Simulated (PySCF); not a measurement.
# C5H5F3: a tour of settings

Aim: see how C5H5F3 (`CC1(C(F)(F)F)C=C1`) answers to the choice of functional, basis, grid and SCF options, and what happens with inputs that are wrong on purpose.

Computed with PySCF 2.14.0, with density-fitted response routines of our own, on a single molecule in the gas phase. Atoms are numbered from 0 throughout.

## 1. The starting structure

13 atoms, charge 0, multiplicity 1; geometry from: GFN2-xTB.

Bonds of the start (Å): C0–C1 1.52, C1–C2 1.51, C2–F3 1.34, C2–F4 1.35, C2–F5 1.35, C1–C6 1.50, C6–C7 1.30, C7–C1 1.50, C0–H8 1.09, C0–H9 1.09, C0–H10 1.09, C6–H11 1.06, C7–H12 1.06.

## 2. Shielding tensors: KT2/pcseg-1

What the job is given:

```
{"job": {"kind": "nmr", "xc": "KT2", "basis": "pcseg-1", "pop": true}, "charge": 0, "multiplicity": 1}
C      1.462095    -0.274014    -0.034392
C     -0.046540    -0.131824    -0.052455
C     -0.508182     1.227956     0.429141
F     -1.844843     1.358192     0.409265
F     -0.019125     2.235335    -0.318287
F     -0.121758     1.487925     1.692394
C     -0.969550    -1.295824     0.167286
C     -0.912909    -0.845330    -1.050403
H      1.741495    -1.263290    -0.386736
H      1.844599    -0.139335     0.976245
H      1.922481     0.472567    -0.679784
H     -1.344908    -1.965475     0.899394
H     -1.207244    -0.866399    -2.069397
```

With the program's defaults for keys left out, this is: GIAO KT2/pcseg-1 NMR shielding, non-relativistic, gas phase.

The run is started by

```bash
$ OMP_NUM_THREADS=1 python probes_run.py task.json out
```

One launch serves the whole session: the jobs run in the order shown.

The program printed:

```text
coarse grid: 11792 points
cycle   1  E = -499.8698141343  dE =  1.241e+00  |g| = 9.726e-01  |ddm| = 3.725e+00
cycle   2  E = -499.5188976044  dE =  3.509e-01  |g| = 1.761e+00  |ddm| = 1.953e+00
cycle   3  E = -500.0382591587  dE = -5.194e-01  |g| = 1.267e-01  |ddm| = 1.291e+00
cycle   4  E = -500.0417042108  dE = -3.445e-03  |g| = 5.747e-02  |ddm| = 2.224e-01
cycle   5  E = -500.0424542645  dE = -7.501e-04  |g| = 1.615e-02  |ddm| = 8.370e-02
cycle   6  E = -500.0425147507  dE = -6.049e-05  |g| = 3.282e-03  |ddm| = 2.167e-02
cycle   7  E = -500.0425170487  dE = -2.298e-06  |g| = 1.266e-03  |ddm| = 5.743e-03
final grid: 117712 points
cycle   8  E = -500.1756911443  dE = -4.061e-05  |g| = 3.774e-02  |ddm| = 7.137e-02
cycle   9  E = -500.1751488880  dE =  5.423e-04  |g| = 6.778e-02  |ddm| = 8.596e-02
cycle  10  E = -500.1759317107  dE = -7.828e-04  |g| = 3.158e-03  |ddm| = 5.661e-02
cycle  11  E = -500.1759342170  dE = -2.506e-06  |g| = 3.859e-04  |ddm| = 4.384e-03
cycle  12  E = -500.1759342332  dE = -1.615e-08  |g| = 2.836e-04  |ddm| = 6.967e-04
cycle  13  E = -500.1759342528  dE = -1.967e-08  |g| = 6.972e-05  |ddm| = 3.290e-04
cycle  14  E = -500.1759342540  dE = -1.165e-09  |g| = 2.378e-05  |ddm| = 9.119e-05
cycle  15  E = -500.1759342541  dE = -1.226e-10  |g| = 6.232e-06  |ddm| = 2.899e-05
converged SCF energy = -500.1759342541

GIAO shielding tensors (ppm)
atom      isotropic    diamagn.    paramagn.     s11        s22        s33       span
  0 C      172.239     244.170     -71.931    145.812    172.092    198.814     53.002
  1 C      162.675     246.566     -83.891    118.902    125.775    243.350    124.448
  2 C       56.891     241.685    -184.794     51.251     55.490     63.932     12.682
  3 F      247.326     474.555    -227.230    161.148    275.701    305.127    143.979
  4 F      256.754     475.375    -218.620    167.445    258.696    344.121    176.676
  5 F      256.801     475.378    -218.577    167.560    258.550    344.294    176.734
  6 C       81.692     253.468    -171.776    -31.806     93.050    183.833    215.639
  7 C       81.637     253.491    -171.853    -31.907     92.993    183.827    215.734
  8 H       31.444      29.017       2.427     27.653     29.072     37.608      9.954
  9 H       29.705      28.356       1.349     25.462     28.455     35.197      9.735
 10 H       29.702      28.355       1.347     25.453     28.458     35.195      9.741
 11 H       24.626      32.829      -8.203     22.688     25.464     25.727      3.038
 12 H       24.622      32.831      -8.210     22.682     25.464     25.720      3.038
```

It took 20 s on 1 thread of Arm Neoverse V2, shared host; peak memory 0.65 GiB.

The references, computed at this level on geometries of the same kind, shield at (ppm): 1H TMS 31.78, 13C TMS 195.1, 19F CFCl3 142.9. Their shielding less the atom's gives the shift. The references are single molecules in the gas phase, so shifts against H2O, NH3, PH3, H3PO4 or CFCl3 are not on the usual liquid scales and can be off by tens of ppm. Atoms listed in one row are averaged.

```
      atoms                  environment  σ (ppm)  δ (ppm)
         C2                   CF3 carbon     56.9    138.2
     C6, C7                    alkene CH     81.7    113.4
         C1   three-membered-ring carbon    162.7     32.4
         C0                methyl carbon    172.2     22.8
   H11, H12     hydrogen on an alkene CH    24.62     7.16
H8, H9, H10  hydrogen on a methyl carbon    30.28     1.50
 F3, F4, F5      fluorine of a CF3 group    253.6   -110.8
```

The run also stored atomic charges by several schemes (e):

```
     atoms  Mulliken    IAO  Hirshfeld  ESP fit
        C0     -0.04  -0.43      -0.12    -0.44
        C1     -0.56  -0.02      -0.03     0.16
        C2      0.84   0.77       0.23     0.39
F3, F4, F5     -0.25  -0.28      -0.09    -0.16
    C6, C7      0.05  -0.14      -0.03    -0.23
```

Mayer bond orders: C0–C1 1.01, C1–C2 0.91, C2–F3 1.04, C2–F4 1.02, C2–F5 1.02, C1–C6 0.96, C6–C7 1.61, C7–C1 0.96.

Ring of atoms C1, C6, C7: NICS(0) -30.9, NICS(1) -7.6, NICS(1)zz -17.5 ppm (means of both faces).

In rings of three or four atoms NICS is ruled by the nearby σ bonds, so it says little on aromaticity.

## 3. J couplings: PBE0/pcseg-1

Same as in step 2 but for these lines:

```diff
@@ -1,2 +1,2 @@
-{"job": {"kind": "nmr", "xc": "KT2", "basis": "pcseg-1", "pop": true}, "charge": 0, "multiplicity": 1}
+{"job": {"kind": "j", "xc": "PBE0", "basis": "pcseg-1", "grid": 3}, "charge": 0, "multiplicity": 1}
 C      1.462095    -0.274014    -0.034392
```

With the program's defaults for keys left out, this is: PBE0/pcseg-1 indirect spin-spin coupling, non-relativistic, gas phase.

The program printed:

```text
coarse grid: 11792 points
cycle   1  E = -492.1928852513  dE =  1.357e+00  |g| = 7.971e-01  |ddm| = 3.701e+00
cycle   2  E = -492.0942597709  dE =  9.863e-02  |g| = 1.138e+00  |ddm| = 1.237e+00
cycle   3  E = -492.3109293467  dE = -2.167e-01  |g| = 6.873e-02  |ddm| = 7.492e-01
cycle   4  E = -492.3117213432  dE = -7.920e-04  |g| = 3.471e-02  |ddm| = 1.043e-01
cycle   5  E = -492.3120031307  dE = -2.818e-04  |g| = 6.170e-03  |ddm| = 4.319e-02
cycle   6  E = -492.3120110792  dE = -7.949e-06  |g| = 1.872e-03  |ddm| = 8.935e-03
final grid: 162416 points
cycle   7  E = -492.3794717135  dE = -3.606e-05  |g| = 7.229e-03  |ddm| = 2.759e-02
cycle   8  E = -492.3794633051  dE =  8.408e-06  |g| = 9.920e-03  |ddm| = 1.753e-02
cycle   9  E = -492.3794838788  dE = -2.057e-05  |g| = 8.151e-04  |ddm| = 9.780e-03
cycle  10  E = -492.3794840202  dE = -1.415e-07  |g| = 1.761e-04  |ddm| = 8.831e-04
cycle  11  E = -492.3794840264  dE = -6.168e-09  |g| = 5.199e-05  |ddm| = 2.034e-04
cycle  12  E = -492.3794840269  dE = -5.124e-10  |g| = 1.426e-05  |ddm| = 5.718e-05
converged SCF energy = -492.3794840269

Indirect spin-spin couplings (Hz)
  i      j    bonds     total        FC       PSO       DSO        SD
  0 C    1 C    1     56.455    56.749    -0.583     0.288         -
  0 C    2 C    2      4.561     4.491    -0.032     0.102         -
  0 C    3 F    3      3.214     2.281     0.632    -0.329     0.631
  0 C    4 F    3     -1.670    -1.417    -0.245     0.086    -0.095
  0 C    5 F    3     -1.685    -1.445    -0.228     0.084    -0.097
  0 C    6 C    2     -0.660    -0.452    -0.198    -0.010         -
  0 C    7 C    2     -0.651    -0.443    -0.198    -0.010         -
  0 C    8 H    1    139.246   137.732     0.750     0.764         -
  0 C    9 H    1    136.045   134.495     0.749     0.801         -
  0 C   10 H    1    136.083   134.534     0.748     0.801         -
  0 C   11 H    3     -1.032    -0.935     0.153    -0.249         -
  0 C   12 H    3     -1.035    -0.938     0.153    -0.250         -
  1 C    2 C    1     89.387    90.476    -1.564     0.475         -
  1 C    3 F    2     31.613    34.737    -3.960     0.172     0.663
  1 C    4 F    2     37.967    38.813    -1.930     0.203     0.881
  1 C    5 F    2     38.015    38.861    -1.932     0.203     0.884
  1 C    6 C    1     22.850    23.378    -0.790     0.262         -
  1 C    7 C    1     22.822    23.348    -0.788     0.262         -
  1 C    8 H    2     -4.615    -4.778     0.077     0.087         -
  1 C    9 H    2     -4.005    -4.114    -0.020     0.129         -
  1 C   10 H    2     -4.001    -4.110    -0.019     0.128         -
  1 C   11 H    2      1.920     2.069     0.261    -0.409         -
  1 C   12 H    2      1.916     2.064     0.261    -0.409         -
  2 C    3 F    1   -257.017  -233.031   -33.117     1.562     7.569
  2 C    4 F    1   -269.562  -248.720   -30.273     1.548     7.884
  2 C    5 F    1   -269.610  -248.781   -30.264     1.548     7.888
  2 C    6 C    2     -0.572    -0.443    -0.208     0.079         -
  2 C    7 C    2     -0.560    -0.432    -0.207     0.079         -
  2 C    8 H    3      6.385     6.381     0.232    -0.228         -
  2 C    9 H    3      0.738     0.621    -0.167     0.284         -
  2 C   10 H    3      0.732     0.615    -0.166     0.283         -
  2 C   11 H    3     -1.388    -1.381     0.061    -0.068         -
  2 C   12 H    3     -1.393    -1.386     0.061    -0.068         -
  3 F    4 F    2    138.087   115.595   -22.621    -0.025    45.139
  3 F    5 F    2    137.643   115.151   -22.629    -0.026    45.147
  3 F    6 C    3     -0.360     0.619    -1.169     0.155     0.035
  3 F    7 C    3     -0.379     0.612    -1.184     0.157     0.037
  3 F    8 H    4      3.101     3.587     0.866    -1.431     0.079
  3 F    9 H    4     -1.087    -0.357     0.550    -1.286     0.005
  3 F   10 H    4     -1.078    -0.351     0.551    -1.282     0.002
  3 F   11 H    4     -0.462     0.066     0.013    -0.291    -0.250
  3 F   12 H    4     -0.451     0.078     0.001    -0.283    -0.247
  4 F    5 F    2    147.630   124.465   -25.518    -0.024    48.708
  4 F    6 C    3      8.110     7.399     0.636    -0.340     0.416
  4 F    7 C    3     -0.433     0.762    -1.072    -0.054    -0.070
  4 F    8 H    4     -0.337     0.153     0.797    -1.142    -0.145
  4 F   10 H    4      0.339     0.331    -1.181     1.340    -0.152
  4 F   11 H    4      1.810     2.267     1.007    -1.537     0.073
  4 F   12 H    4      1.145     1.438     0.217    -0.346    -0.164
  5 F    6 C    3     -0.384     0.814    -1.077    -0.052    -0.070
  5 F    7 C    3      8.173     7.480     0.638    -0.339     0.394
  5 F    8 H    4     -0.361     0.127     0.798    -1.141    -0.146
  5 F    9 H    4      0.326     0.310    -1.167     1.335    -0.152
  5 F   11 H    4      1.154     1.448     0.210    -0.339    -0.165
  5 F   12 H    4      1.865     2.323     1.009    -1.537     0.070
  6 C    7 C    1     78.103    84.352    -6.432     0.183         -
  6 C    8 H    3      1.275     1.218    -0.032     0.089         -
  6 C    9 H    3      2.059     2.111     0.065    -0.117         -
  6 C   10 H    3      7.444     7.752     0.114    -0.423         -
  6 C   11 H    1    218.382   219.047    -1.545     0.880         -
  6 C   12 H    2     -0.562     0.074     0.217    -0.854         -
  7 C    8 H    3      1.272     1.214    -0.031     0.089         -
  7 C    9 H    3      7.452     7.762     0.114    -0.423         -
  7 C   10 H    3      2.065     2.117     0.065    -0.117         -
  7 C   11 H    2     -0.567     0.070     0.217    -0.854         -
  7 C   12 H    1    218.406   219.072    -1.546     0.880         -
  8 H    9 H    2    -13.157   -12.705     1.862    -2.314         -
  8 H   10 H    2    -13.143   -12.691     1.862    -2.315         -
  8 H   11 H    4     -0.188     0.010     0.350    -0.549         -
  8 H   12 H    4     -0.189     0.011     0.351    -0.551         -
  9 H   10 H    2    -13.011   -12.688     1.806    -2.128         -
  9 H   11 H    4      0.679     0.866     0.358    -0.546         -
  9 H   12 H    4     -0.174     0.451     1.145    -1.770         -
 10 H   11 H    4     -0.172     0.452     1.145    -1.769         -
 10 H   12 H    4      0.675     0.862     0.359    -0.546         -
 11 H   12 H    3      0.758     1.663     1.660    -2.565         -
```

Run time: 26 s. Hardware: 1 thread of Arm Neoverse V2, shared host; peak memory 0.79 GiB.

This basis has no tight s functions, so the Fermi-contact terms are rough.

A choice of the couplings up to four bonds, sorted by the number of bonds, with means over like pairs; isotopes 13C, 19F, 1H:

```
  pair  bonds  J (Hz)  Fermi contact (Hz)  dihedral (°)
 C2–F3      1  -265.4              -243.5             –
C6–H11      1   218.4               219.1             –
 C0–H8      1   137.1               135.6             –
 C1–C2      1    89.4                90.5             –
 C6–C7      1    78.1                84.4             –
 C0–C1      1    56.5                56.7             –
 C1–C6      1    22.8                23.4             –
 F3–F4      2   141.1               118.4             –
 C1–F3      2    35.9                37.5             –
 H8–H9      2   -13.1               -12.7             –
 C0–C2      2     4.6                 4.5             –
 C1–H8      2    -4.2                -4.3             –
C1–H11      2     1.9                 2.1             –
 C6–H8      3     3.6                 3.7             –
 C2–H8      3     2.6                 2.5             –
 F3–C6      3     2.5                 2.9             –
C2–H11      3    -1.4                -1.4           -75
C0–H11      3    -1.0                -0.9            73
```

Means hide unlike values in this fixed geometry: C6–H8 from 1.3 to 7.5 Hz; C2–H8 from 0.7 to 6.4 Hz; F3–C6 from -0.4 to 8.2 Hz. They hold only if the pairs exchange fast.

The spin-dipole term was solved for some atoms only; pairs without it lack that part.

Shifts (KT2/pcseg-1, unscaled) and these couplings together give the proton spectrum at 400 MHz below.

1H NMR δ 7.16 (s, 2H), 1.50 (s, 3H).

## 4. TDDFT and polarisability: CAM-B3LYP/6-31++G**

Same as in step 3 but for these lines:

```diff
@@ -1,2 +1,2 @@
-{"job": {"kind": "j", "xc": "PBE0", "basis": "pcseg-1", "grid": 3}, "charge": 0, "multiplicity": 1}
+{"job": {"kind": "uv", "xc": "CAM-B3LYP", "basis": "6-31++G**", "nstates": 6, "ntriplets": 0, "tda": true, "scf": {"aux": "def2-qzvpp-jkfit"}}, "charge": 0, "multiplicity": 1}
 C      1.462095    -0.274014    -0.034392
```

Method: TDA CAM-B3LYP/6-31++G**, vertical, gas phase, core orbitals frozen in the response.

The program printed:

```text
final grid: 117712 points
cycle   1  E = -492.6901390423  dE =  1.565e+00  |g| = 8.817e-01  |ddm| = 5.111e+00
cycle   2  E = -492.6435390623  dE =  4.660e-02  |g| = 1.107e+00  |ddm| = 2.095e+00
cycle   3  E = -492.8370702804  dE = -1.935e-01  |g| = 5.850e-02  |ddm| = 1.183e+00
cycle   4  E = -492.8376552261  dE = -5.849e-04  |g| = 3.012e-02  |ddm| = 2.326e-01
cycle   5  E = -492.8378613544  dE = -2.061e-04  |g| = 4.817e-03  |ddm| = 7.558e-02
cycle   6  E = -492.8378669194  dE = -5.565e-06  |g| = 1.544e-03  |ddm| = 2.933e-02
cycle   7  E = -492.8378674514  dE = -5.320e-07  |g| = 4.315e-04  |ddm| = 4.141e-03
cycle   8  E = -492.8378674936  dE = -4.225e-08  |g| = 1.498e-04  |ddm| = 2.979e-03
cycle   9  E = -492.8378674973  dE = -3.676e-09  |g| = 5.378e-05  |ddm| = 4.994e-04
cycle  10  E = -492.8378674978  dE = -5.472e-10  |g| = 7.787e-06  |ddm| = 1.529e-04
converged SCF energy = -492.8378674978

Static polarisability (au): isotropic 55.535, principal 50.587 55.234 60.783

Singlet excitations
state   eV       nm        f      main configurations
  1   6.4244    193.0   0.00239   H-1->L+1 0.94
  2   6.9613    178.1   0.09896   H->L+1 0.91
  3   7.3227    169.3   0.04134   H->L 0.90
  4   7.6262    162.6   0.00006   H-2->L+1 0.77, H-3->L+1 0.09
  5   7.7613    159.7   0.00123   H->L+2 0.89
  6   7.8933    157.1   0.00874   H->L+3 0.78, H->L+6 0.12
```

Wall time 22 s (1 thread of Arm Neoverse V2, shared host); peak memory 0.88 GiB.

Frontier orbitals and where they lie:

```
orbital      eV                        atoms
 HOMO−3  -12.54    C0 25 %, F3 20 %, C1 16 %
 HOMO−2  -11.62    C6 21 %, C7 21 %, C1 14 %
 HOMO−1  -10.15    C1 38 %, C7 17 %, C6 16 %
   HOMO   -9.42    C6 35 %, C7 35 %, C0 10 %
   LUMO    0.41  H12 23 %, H11 23 %, H8 16 %
 LUMO+1    0.43             C6 44 %, C7 44 %
 LUMO+2    0.80  H12 29 %, H11 29 %, C7 12 %
```

With each of the 6 states as a Gaussian band of 0.4 eV half-width at 1/e, the curve within the window shown has maxima at 176 nm (ε 4,900) L/(mol cm). Beyond the last state computed it falls off for lack of states. The curve at chosen wavelengths:

(nm, ε (L/mol/cm)): (151, 232), (153, 352), (156, 570), (158, 764), (161, 1207), (163, 1646), (166, 2515), (168, 3178), (171, 4127), (173, 4602), (175, 4857), (178, 4736), (180, 4335), (183, 3419), (185, 2730), (188, 1780), (190, 1270), (192, 876), (195, 478), (197, 314), (200, 166), (202, 108), (205, 58), (207, 38), (210, 20), (212, 13)

Ground-state properties from the same run:

```
           property  computed
  dipole moment (D)      3.01
polarisability (Å³)      8.23
 HOMO–LUMO gap (eV)      9.84
      −ε(HOMO) (eV)      9.42
```

(Continued in part 2 of 2.)
